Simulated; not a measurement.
# CoIr: how the settings move a single-point run

Question: which choices in the input matter for CoIr?

Program: an electronic-structure code. Level of theory: reference: DFT, PBE, PAW with the program's default frozen-core files, scalar-relativistic. These are calculated values, not measurements.

1 further run of the same task is left out (it didn't finish).

### 1 Starting point

It takes space group P-6m2 (No. 187, hexagonal). Conventional cell: a = 2.675 Å, b = 2.675 Å, c = 4.103 Å, α = 90.00°, β = 90.00°, γ = 120.00°. Co (site symmetry -6m2) is surrounded by 6 Ir at 2.57 Å and 6 Co at 2.67 Å. Ir (site symmetry -6m2) has 6 Co at 2.57 Å and 6 Ir at 2.67 Å as nearest neighbours.

Coordinates:

```xyz
2
Lattice="2.6746 0.0000 0.0000 -1.3373 2.3163 0.0000 0.0000 0.0000 4.1025" Properties=species:S:1:pos:R:3 pbc="T T T"
Co    0.0000    0.0000    0.0000
Ir    1.3373    0.7721    2.0513
```

### 2 Reference

File input.yaml:

```yaml
crystal:
  lattice:
    - [2.6746398389, 0.0, 0.0]
    - [-1.3373199195, 2.3163060465, 0.0]
    - [0.0, 0.0, 4.102521]
  atoms:
    - { symbol: Co, position: [0.0, 0.0, 0.0], spin: 1.6, spin_axis: [1.0, 0.0, 0.0] }
    - { symbol: Ir, position: [0.6666666667, 0.3333333333, 0.5], spin: 0.3, spin_axis: [1.0, 0.0, 0.0] }
magnetization:
  noncollinear: true
  spin_spiral: { q: [0.0, 0.0, 0.0] }
kpoints:
  mp_grid: { grid: [14, 14, 8] }
scf:
  occupations: { method: fermi_dirac, width: 0.05 }
  lower_state_search: "off"
hamiltonian:
  xc: pbe
  pseudopotentials: { kind: paw }
output:
  eigenvalues: false
```

Started as:

```sh
> dft run input.yaml --threads 2 --pin off --max-ram 4096MiB --backend cpu --events-out ev --progress --plain --runs-dir out
```

The main lines of its log:

```text
[...]
Basis set: ecut = 420 eV, 523 PW (Γ)
[...]
k-points: 120 of 1568
[...]
SCF iter   1: F=—  HF=-17062.004173 eV  |F-HF|=—  |Δ(HF+E_count)|=         —  Δρ=1.61e-1  dr2=9.28e0  dr2_m=4.48e-1  ethr=3.10e-3  |M|=1.11e0 ∫|m|=1.15e0 μB  |m|>n=0.0e0 m-floor=0.0e0 τ_xc=0.0e0 mc-row=0.0e0  β_m=0.30  ⟨swp⟩=5.3  Hψ=16132  notcnv=0  defer=36
preconditioner: auto → none  [metal: Δε(μ)=0.008 eV  Ē_g=7.224 eV  σ=0.050 eV  W_gap=0.04  n_scr=8 (ndim 8)  ℏωp=31.2 eV  f_vac=0.000  D(μ)=2.54/eV (n_scr^D=34)]
SCF iter   2: F=—  HF=-17068.083060 eV  |F-HF|=—  |Δ(HF+E_count)|=    6.08e0  Δρ=5.74e-1  dr2=8.74e1  dr2_m=1.77e-1  ethr=3.10e-3  |M|=1.75e0 ∫|m|=1.77e0 μB  |m|>n=0.0e0 m-floor=0.0e0 τ_xc=1.5e-9 mc-row=0.0e0  β_m=0.30  ⟨swp⟩=3.1  Hψ=11421  notcnv=0  defer=123
[...]
SCF iter  26: F=—  HF=-17061.400994 eV  |F-HF|=—  |Δ(HF+E_count)|=   4.63e-8  Δρ=8.07e-5  dr2=6.02e-7  dr2_m=3.79e-7  ethr=4.71e-8  |M|=1.80e0 ∫|m|=1.95e0 μB  |m|>n=0.0e0 m-floor=0.0e0 τ_xc=8.0e-8 mc-row=0.0e0  β_m=0.76  ⟨swp⟩=1.2  Hψ=4956  notcnv=0  defer=102
SCF iter  27: F=-17061.400994 eV  HF=-17061.400994 eV  |F-HF|=1.93e-9  |Δ(HF+E_count)|=   1.14e-7  Δρ=1.59e-5  dr2=1.10e-8  dr2_m=1.47e-8  ethr=2.94e-10  |M|=1.80e0 ∫|m|=1.95e0 μB  |m|>n=0.0e0 m-floor=0.0e0 τ_xc=1.3e-8 mc-row=0.0e0  ⟨swp⟩=1.2  Hψ=14421  notcnv
[...]
SCF converged after 27 iterations
Magnetization: |M| = 1.8014 μB,  M = (+1.8014, -0.0000, +0.0000) μB
[...]
Free energy (F): -17061.400994 eV
[...]
E sigma→0 (E₀):  -17061.388781 eV
[...]
Fermi energy:    22.249385 eV
[...]
```

Wall time 37 s (2 threads of Arm Neoverse V2, shared host); peak memory 0.48 GiB.

### 3 Changing settings: mp_grid.grid [7, 7, 4]

Edit input.yaml of step 2 so:

```diff
@@ -12,3 +12,3 @@
 kpoints:
-  mp_grid: { grid: [14, 14, 8] }
+  mp_grid: { grid: [7, 7, 4] }
 scf:
```

Started as:

```sh
> dft run input.yaml --threads 2 --pin off --max-ram 4096MiB --backend cpu --events-out ev --progress --plain --runs-dir out
```

Log:

```text
settings of this run that can trade accuracy for cost: output.eigenvalues: false. Do not mix this run's numbers with those of runs without the same settings; the input reference describes each key
Engine: dft
Pseudopotentials: kind: paw
Pseudopotential: Co, paw, valence charge 17, recommended cutoff 420 eV (normal)
Pseudopotential: Ir, paw, valence charge 17, recommended cutoff 420 eV (normal)
Functional definition: PBE
  parameter kappa = 0.804
  parameter beta = 0.06672455060314922
  exchange = pbe_x(kappa = kappa, mu = beta*pi^2/3)
  correlation = pbe_c(beta = beta)
Crystal: 2 atoms, lattice volume = 25.416 Å³
Basis set: ecut = 420 eV, 523 PW (Γ)
Bands: 42, of which v1, the nominal top of the filled ones, is band 34 counted from 1 (33 counted from 0)
Symmetry: 12 space group operations
k-points: 24 of 196
Spin spiral: q = (0, 0, 0) of the reciprocal vectors; moments are told in the frame that turns with it, a site's in that at the site
Non-local potential: Co, projectors of the file, l = 0: 3, l = 1: 2, l = 2: 3, l = 3: 1
Non-local potential: Ir, projectors of the file, l = 0: 3, l = 1: 2, l = 2: 2, l = 3: 1
PAW form: soft (Blöchl's): semilocal exchange-correlation on the pseudo side does not see the compensation charge
PAW one-centre angular grid: Co, 590 points (default); XC on 64 Gauss nodes
PAW one-centre angular grid: Ir, 590 points (default); XC on 64 Gauss nodes
Initial density: superposition of atomic densities (chi_scale 0.1, normalization cell)
Starting moments: Σ|m| = 1.9 μB on 2 of 2 sites
Initial wavefunctions: pseudopotential atomic-orbital guess
Functional: x = pbe(κ = 0.804, μ = 0.2195149727645171), c = pbe(β = 0.06672455060314922)
SCF iter   1: F=—  HF=-17061.965371 eV  |F-HF|=—  |Δ(HF+E_count)|=         —  Δρ=1.60e-1  dr2=9.22e0  dr2_m=4.71e-1  ethr=3.10e-3  |M|=1.12e0 ∫|m|=1.17e0 μB  |m|>n=0.0e0 m-floor=0.0e0 τ_xc=0.0e0 mc-row=0.0e0  β_m=0.30  ⟨swp⟩=5.7  Hψ=3277  notcnv=0  defer=1
preconditioner: auto → none  [metal: Δε(μ)=0.013 eV  Ē_g=7.216 eV  σ=0.050 eV  W_gap=0.07  n_scr=8 (ndim 8)  ℏωp=31.2 eV  f_vac=0.000  D(μ)=3.12/eV (n_scr^D=42)]
SCF iter   2: F=—  HF=-17068.030031 eV  |F-HF|=—  |Δ(HF+E_count)|=    6.06e0  Δρ=5.71e-1  dr2=8.66e1  dr2_m=1.68e-1  ethr=3.10e-3  |M|=1.72e0 ∫|m|=1.74e0 μB  |m|>n=0.0e0 m-floor=0.0e0 τ_xc=8.0e-9 mc-row=0.0e0  β_m=0.30  ⟨swp⟩=3.1  Hψ=2284  notcnv=0  defer=23
SCF iter   3: F=—  HF=-17061.400656 eV  |F-HF|=—  |Δ(HF+E_count)|=    6.63e0  Δρ=2.80e-2  dr2=1.22e-1  dr2_m=4.29e-2  ethr=3.10e-3  |M|=1.54e0 ∫|m|=1.61e0 μB  |m|>n=0.0e0 m-floor=0.0e0 τ_xc=7.8e-9 mc-row=0.0e0  β_m=0.30  ⟨swp⟩=3.1  Hψ=2308  notcnv=0  defer=16
SCF iter   4: F=—  HF=-17061.396387 eV  |F-HF|=—  |Δ(HF+E_count)|=   4.27e-3  Δρ=1.51e-2  dr2=2.70e-2  dr2_m=1.33e-2  ethr=3.60e-4  |M|=1.47e0 ∫|m|=1.56e0 μB  |m|>n=0.0e0 m-floor=0.0e0 τ_xc=7.1e-9 mc-row=0.0e0  β_m=0.30  ⟨swp⟩=2.1  Hψ=1340  notcnv=0  defer=17
SCF iter   5: F=—  HF=-17061.399691 eV  |F-HF|=—  |Δ(HF+E_count)|=   3.30e-3  Δρ=1.90e-2  dr2=2.61e-2  dr2_m=2.10e-2  ethr=7.95e-5  |M|=1.54e0 ∫|m|=1.64e0 μB  |m|>n=0.0e0 m-floor=0.0e0 τ_xc=5.9e-9 mc-row=0.0e0  β_m=0.30  ⟨swp⟩=2.0  Hψ=1487  notcnv=0  defer=17
SCF iter   6: F=—  HF=-17061.401781 eV  |F-HF|=—  |Δ(HF+E_count)|=   2.09e-3  Δρ=1.17e-2  dr2=2.06e-4  dr2_m=7.94e-3  ethr=7.69e-5  |M|=1.52e0 ∫|m|=1.62e0 μB  |m|>n=0.0e0 m-floor=0.0e0 τ_xc=6.3e-9 mc-row=0.0e0  β_m=0.30  ⟨swp⟩=1.8  Hψ=1016  notcnv=0  defer=17
SCF iter   7: F=—  HF=-17061.404102 eV  |F-HF|=—  |Δ(HF+E_count)|=   2.32e-3  Δρ=9.32e-3  dr2=1.15e-3  dr2_m=5.05e-3  ethr=6.05e-7  |M|=1.52e0 ∫|m|=1.63e0 μB  |m|>n=0.0e0 m-floor=0.0e0 τ_xc=5.3e-9 mc-row=0.0e0  β_m=0.30  ⟨swp⟩=2.2  Hψ=1814  notcnv=0  defer=17
SCF iter   8: F=—  HF=-17061.405403 eV  |F-HF|=—  |Δ(HF+E_count)|=   1.30e-3  Δρ=9.23e-3  dr2=1.46e-5  dr2_m=4.97e-3  ethr=6.05e-7  |M|=1.53e0 ∫|m|=1.65e0 μB  |m|>n=0.0e0 m-floor=0.0e0 τ_xc=7.1e-9 mc-row=0.0e0  β_m=1.00  ⟨swp⟩=2.0  Hψ=1412  notcnv=0  defer=17
SCF iter   9: F=—  HF=-17061.405842 eV  |F-HF|=—  |Δ(HF+E_count)|=   4.39e-4  Δρ=3.46e-3  dr2=3.00e-5  dr2_m=6.97e-4  ethr=4.31e-8  |M|=1.54e0 ∫|m|=1.68e0 μB  |m|>n=0.0e0 m-floor=0.0e0 τ_xc=6.1e-9 mc-row=0.0e0  β_m=1.00  ⟨swp⟩=3.1  Hψ=2655  notcnv=0  defer=17
SCF iter  10: F=—  HF=-17061.406360 eV  |F-HF|=—  |Δ(HF+E_count)|=   5.18e-4  Δρ=2.18e-3  dr2=1.37e-5  dr2_m=2.76e-4  ethr=4.31e-8  |M|=1.55e0 ∫|m|=1.70e0 μB  |m|>n=0.0e0 m-floor=0.0e0 τ_xc=8.6e-9 mc-row=0.0e0  β_m=1.00  ⟨swp⟩=2.5  Hψ=1876  notcnv=0  defer=18
SCF iter  11: F=—  HF=-17061.406937 eV  |F-HF|=—  |Δ(HF+E_count)|=   5.77e-4  Δρ=2.91e-3  dr2=4.07e-4  dr2_m=4.95e-4  ethr=4.02e-8  |M|=1.57e0 ∫|m|=1.71e0 μB  |m|>n=0.0e0 m-floor=0.0e0 τ_xc=9.0e-9 mc-row=0.0e0  β_m=1.00  ⟨swp⟩=2.1  Hψ=1831  notcnv=0  defer=18
SCF iter  12: F=—  HF=-17061.407246 eV  |F-HF|=—  |Δ(HF+E_count)|=   3.09e-4  Δρ=1.83e-3  dr2=1.71e-4  dr2_m=1.95e-4  ethr=4.02e-8  |M|=1.58e0 ∫|m|=1.73e0 μB  |m|>n=0.0e0 m-floor=0.0e0 τ_xc=7.5e-9 mc-row=0.0e0  β_m=1.00  ⟨swp⟩=2.2  Hψ=1826  notcnv=0  defer=18
SCF iter  13: F=—  HF=-17061.407758 eV  |F-HF|=—  |Δ(HF+E_count)|=   5.12e-4  Δρ=2.55e-3  dr2=2.10e-3  dr2_m=4.15e-5  ethr=4.02e-8  |M|=1.58e0 ∫|m|=1.72e0 μB  |m|>n=0.0e0 m-floor=0.0e0 τ_xc=7.5e-9 mc-row=0.0e0  β_m=0.30  ⟨swp⟩=2.7  Hψ=2026  notcnv=0  defer=18
Mixer restart at iter 13: flushing history
spin-set hold released at iteration 13 (site moments contracting): the magnetisation degrees of freedom join the quasi-Newton model from the next iteration; the mixer history was flushed
SCF iter  14: F=—  HF=-17061.409782 eV  |F-HF|=—  |Δ(HF+E_count)|=   2.02e-3  Δρ=1.06e-2  dr2=3.04e-2  dr2_m=5.36e-3  ethr=4.02e-8  |M|=1.64e0 ∫|m|=1.78e0 μB  |m|>n=0.0e0 m-floor=0.0e0 τ_xc=9.6e-9 mc-row=0.0e0  β_m=0.10  ⟨swp⟩=3.2  Hψ=2441  notcnv=0  defer=18  recentre
SCF iter  15: F=—  HF=-17061.407867 eV  |F-HF|=—  |Δ(HF+E_count)|=   1.91e-3  Δρ=1.61e-3  dr2=8.26e-4  dr2_m=1.05e-5  ethr=4.02e-8  |M|=1.59e0 ∫|m|=1.73e0 μB  |m|>n=0.0e0 m-floor=0.0e0 τ_xc=8.1e-9 mc-row=0.0e0  β_m=0.03  ⟨swp⟩=3.1  Hψ=2456  notcnv=0  defer=18
SCF iter  16: F=—  HF=-17061.407928 eV  |F-HF|=—  |Δ(HF+E_count)|=   6.06e-5  Δρ=1.62e-3  dr2=2.45e-5  dr2_m=1.52e-4  ethr=4.02e-8  |M|=1.59e0 ∫|m|=1.74e0 μB  |m|>n=0.0e0 m-floor=0.0e0 τ_xc=8.8e-9 mc-row=0.0e0  β_m=0.12  ⟨swp⟩=2.0  Hψ=1846  notcnv=0  defer=18
SCF iter  17: F=—  HF=-17061.408181 eV  |F-HF|=—  |Δ(HF+E_count)|=   2.52e-4  Δρ=2.26e-3  dr2=8.04e-5  dr2_m=2.98e-4  ethr=4.02e-8  |M|=1.61e0 ∫|m|=1.75e0 μB  |m|>n=0.0e0 m-floor=0.0e0 τ_xc=1.2e-7 mc-row=0.0e0  β_m=0.04  ⟨swp⟩=2.0  Hψ=1793  notcnv=0  defer=18
SCF iter  18: F=—  HF=-17061.408453 eV  |F-HF|=—  |Δ(HF+E_count)|=   2.72e-4  Δρ=2.00e-3  dr2=1.72e-4  dr2_m=2.34e-4  ethr=4.02e-8  |M|=1.62e0 ∫|m|=1.76e0 μB  |m|>n=0.0e0 m-floor=0.0e0 τ_xc=2.3e-7 mc-row=0.0e0  β_m=0.15  ⟨swp⟩=2.8  Hψ=1868  notcnv=0  defer=18
SCF iter  19: F=—  HF=-17061.408898 eV  |F-HF|=—  |Δ(HF+E_count)|=   4.45e-4  Δρ=1.17e-3  dr2=3.71e-5  dr2_m=7.97e-5  ethr=4.02e-8  |M|=1.65e0 ∫|m|=1.80e0 μB  |m|>n=0.0e0 m-floor=0.0e0 τ_xc=4.3e-7 mc-row=0.0e0  β_m=0.34  ⟨swp⟩=3.0  Hψ=2099  notcnv=0  defer=18
SCF iter  20: F=—  HF=-17061.409182 eV  |F-HF|=—  |Δ(HF+E_count)|=   2.84e-4  Δρ=5.14e-4  dr2=7.30e-6  dr2_m=1.54e-5  ethr=4.02e-8  |M|=1.70e0 ∫|m|=1.86e0 μB  |m|>n=0.0e0 m-floor=0.0e0 τ_xc=7.0e-7 mc-row=0.0e0  β_m=0.58  ⟨swp⟩=3.0  Hψ=2170  notcnv=0  defer=18
SCF iter  21: F=—  HF=-17061.409185 eV  |F-HF|=—  |Δ(HF+E_count)|=   3.09e-6  Δρ=2.69e-4  dr2=1.02e-5  dr2_m=4.23e-6  ethr=2.15e-8  |M|=1.70e0 ∫|m|=1.85e0 μB  |m|>n=0.0e0 m-floor=0.0e0 τ_xc=4.3e-7 mc-row=0.0e0  β_m=0.72  ⟨swp⟩=2.0  Hψ=1708  notcnv=0  defer=18
SCF iter  22: F=—  HF=-17061.409188 eV  |F-HF|=—  |Δ(HF+E_count)|=   2.76e-6  Δρ=1.47e-4  dr2=1.78e-6  dr2_m=1.26e-6  ethr=2.15e-8  |M|=1.70e0 ∫|m|=1.86e0 μB  |m|>n=0.0e0 m-floor=0.0e0 τ_xc=1.9e-7 mc-row=0.0e0  β_m=0.80  ⟨swp⟩=2.2  Hψ=1330  notcnv=0  defer=18
iter 23 did not close the SCF: its close was put off for a magnetic moment that had not settled (scf_convergence_deferred on its scf_iter line)
SCF iter  23: F=-17061.409188 eV  HF=-17061.409188 eV  |F-HF|=5.49e-9  |Δ(HF+E_count)|=   4.44e-7  Δρ=3.85e-5  dr2=2.36e-8  dr2_m=8.64e-8  ethr=2.94e-10  |M|=1.70e0 ∫|m|=1.86e0 μB  |m|>n=0.0e0 m-floor=0.0e0 τ_xc=3.0e-8 mc-row=0.0e0  β_m=0.90  ⟨swp⟩=2.0  Hψ=3025  notcnv=0
SCF iter  24: F=-17061.409188 eV  HF=-17061.409188 eV  |F-HF|=4.36e-9  |Δ(HF+E_count)|=   5.86e-8  Δρ=7.91e-6  dr2=5.83e-9  dr2_m=3.64e-9  ethr=6.93e-11  |M|=1.70e0 ∫|m|=1.86e0 μB  |m|>n=0.0e0 m-floor=0.0e0 τ_xc=8.6e-9 mc-row=0.0e0  ⟨swp⟩=1.0  Hψ=2880  notcnv=0
SCF 1 converged in 24 iterations: F = -17061.409188 eV  dr2 = 5.83e-9
SCF converged after 24 iterations
Magnetization: |M| = 1.7049 μB,  M = (+1.7049, +0.0000, +0.0000) μB
Absolute magnetization: 1.8604 μB (∫|m|, with the PAW one-centre terms)
  site 0: m = (+1.5360, +0.0000, +0.0000) μB, |m| = 1.5360 μB  (R = 1.06 Å)
  site 1: m = (+0.2376, +0.0000, +0.0000) μB, |m| = 0.2376 μB  (R = 1.06 Å)
Free energy (F): -17061.409188 eV
Harris-Foulkes:  -17061.409188 eV  (|F-HF|=4.36e-9)
Internal energy: -17061.381397 eV  (E = F + TS)
E sigma→0 (E₀):  -17061.395293 eV
Entropy (-TS):   -0.027791 eV (-13.896 meV/atom)
Fermi energy:    22.230695 eV
--- Per-component energies (eV) ---
  E_band       = -325.346505
  E_kinetic    = 1075.265978
  E_local      = -4000.209540  (includes V_loc(G=0)·N_el)
  E_nonlocal   = 528.354485
  E_hartree    = 1648.410394
  E_xc         = -426.774446
  E_vxc        = -505.033876  (∫ρ·V_xc dr)
  E_paw        = -10738.756737  (= ΣΔE_a)
  E_vpaw       = -720.547148  (= ΣTr[D̂ρ^β])
  E_aug_tail   = 0.000140  (compensation charges beyond the density's cutoff)
  E_ewald      = -5147.671671
  E_smearing   = -0.027791  (= −TS)
  E_closure    = -0.000000  (closes the sum)
  Σ components = -17061.409188   (vs F -17061.409188, Δ=0.00e0)
settings of this run that can trade accuracy for cost: output.eigenvalues: false. Do not mix this run's numbers with those of runs without the same settings; the input reference describes each key
```

Wall time 9.9 s (2 threads of Arm Neoverse V2, shared host); peak memory 0.35 GiB.

Changing the k-point mesh moves the energy by -4.1 meV/atom, and the absolute moment goes from 1.95 to 1.86 μB. Sampling errors of the energy have no fixed sign. Cost: 24 SCF cycles against 27, 9.9 s against 37 s. These settings are too coarse to quote as the system's properties.

### 4 All runs together

| run | ending | energy change | abs. moment (μB) | cycles | time |
| --- | --- | --- | --- | --- | --- |
| reference | converged | 0 | 1.95 | 27 | 37 s |
| 1: mp_grid.grid [7, 7, 4] | converged | -4.1 meV/atom | 1.86 | 24 | 9.9 s |

Residual by cycle in the longest SCF loop of each run; runs are numbered as in the table. The quantity is the density residual dr2, in eV.

| cycle | reference | run 1 |
| --- | --- | --- |
| 1 | 9.28 | 9.22 |
| 3 | 0.105 | 0.122 |
| 6 | 0.00294 | 2.1e-4 |
| 8 | 1.6e-4 | 1.5e-5 |
| 10 | 1.5e-4 | 1.4e-5 |
| 13 | 2.6e-4 | 0.0021 |
| 15 | 5.9e-4 | 8.3e-4 |
| 18 | 0.0341 | 1.7e-4 |
| 20 | 2.3e-5 | 7.3e-6 |
| 22 | 7.5e-4 | 1.8e-6 |
| 25 | 3.1e-5 | - |
| 27 | 1.1e-8 | - |

**Reading.** Changing the k-point mesh moves the energy by -4.1 meV/atom, and the absolute moment goes from 1.95 to 1.86 μB. The energy is not variational in the mesh, so the sign tells nothing. Cost: 24 SCF cycles against 27, 9.9 s against 37 s.
